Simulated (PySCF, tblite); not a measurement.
# C6H10FGa: geometry, infrared bands and NMR shifts

Aim: predict the infrared bands and NMR shifts of C6H10FGa (`C=C[CH2][Ga]([F])[C](=C)C`).

The runs use tblite 0.8.0 and PySCF 2.14.0, with density-fitted response routines of our own; the level of theory stands in each step. All values are computed, except where a source is named. Atoms are numbered from 0 throughout.

### 1 The molecule as given

18 atoms, charge 0, multiplicity 1; geometry from: force field or distance geometry start.

Bonds of the start (Å): C0–C1 1.33, C1–C2 1.46, C2–Ga3 2.09, Ga3–F4 1.77, Ga3–C5 2.15, C5–C6 1.33, C5–C7 1.46, C0–H8 1.09, C0–H9 1.09, C1–H10 1.10, C2–H11 1.10, C2–H12 1.10, C6–H13 1.10, C6–H14 1.08, C7–H15 1.12, C7–H16 1.13, C7–H17 1.13.

### 2 Optimising the geometry with GFN2-xTB

What the job is given:

```
{"job": {"kind": "relax", "xc": "GFN2-xTB", "basis": "xTB"}, "charge": 0, "multiplicity": 1}
C      3.754500     0.507700    -0.446600
C      2.676700     0.252800     0.298000
C      1.600100    -0.667800    -0.064700
Ga    -0.027200     0.640700    -0.043900
F     -0.132100     2.197000     0.790900
C     -2.036500    -0.109300     0.017900
C     -2.244600    -0.757100     1.156800
C     -3.033500     0.072900    -1.036300
H      4.508300     1.202000    -0.074900
H      3.857300     0.032700    -1.424300
H      2.607300     0.746000     1.278700
H      1.277500    -1.372600     0.711500
H      1.821400    -1.117700    -1.039900
H     -3.231400    -1.207900     1.345200
H     -1.474800    -0.854400     1.911900
H     -4.044700     0.361400    -0.661700
H     -2.706700     0.940300    -1.677200
H     -3.180400    -0.860300    -1.659900
```

Command:

```sh
$ OMP_NUM_THREADS=1 python probes_run.py task.json out
```

The driver reads the jobs from task.json and runs them one after another.

**Question.** This job is followed by: GFN2-xTB harmonic vibrations, gas phase; GIAO PBE0/pcSseg-1 NMR shielding, non-relativistic, gas phase. What will the session give for the following? strongest single infrared mode (GFN2-xTB); zero-point energy (GFN2-xTB); 13C shifts against TMS (PBE0/pcSseg-1); 1H shifts against TMS (PBE0/pcSseg-1, means over atoms taken as alike); 19F shifts against CFCl3 (PBE0/pcSseg-1); shieldings of Ga (PBE0/pcSseg-1).

**Answer**, as computed:

| quantity | value |
| --- | --- |
| strongest single infrared mode (GFN2-xTB) | 451 cm⁻¹, 78 km/mol |
| zero-point energy (GFN2-xTB) | 85.0 kcal/mol |
| 13C shifts against TMS (PBE0/pcSseg-1) | 167.4, 140.4, 134.2, 121.7, 32.5, 29.5 ppm |
| 1H shifts against TMS (PBE0/pcSseg-1, means over atoms taken as alike) | 6.29, 6.17, 5.69, 5.51, 5.30, 2.46, 2.34 ppm |
| 19F shifts against CFCl3 (PBE0/pcSseg-1) | -120.8 ppm |
| shieldings of Ga (PBE0/pcSseg-1) | Ga3 1432.2 ppm |

Relaxing lowered the energy by 0.570 eV in 161 steps; the close pair that moved most is Ga3–C5, from 2.146 to 2.061 Å. All 48 modes are real, so the xTB geometry is a minimum. The strongest single mode, at 451 cm⁻¹, is carried by F4, Ga3, C2. Unscaled tight-binding wavenumbers are off by several per cent, some by more. Its intensities can rank the bands wrongly. At PBE0/pcSseg-1: Shielding is most anisotropic at Ga3 (span 437 ppm, paramagnetic term -1210 ppm). Spin-orbit coupling is left out, which matters for shieldings and couplings at and beside the heavy atoms.

Wall times with 18 atoms in the input: PBE0/pcSseg-1 NMR shielding in PySCF, 69 s, on one thread of Arm Neoverse N1. Each time covers all that its run computed. The hosts were shared with other jobs, which can slow a run.
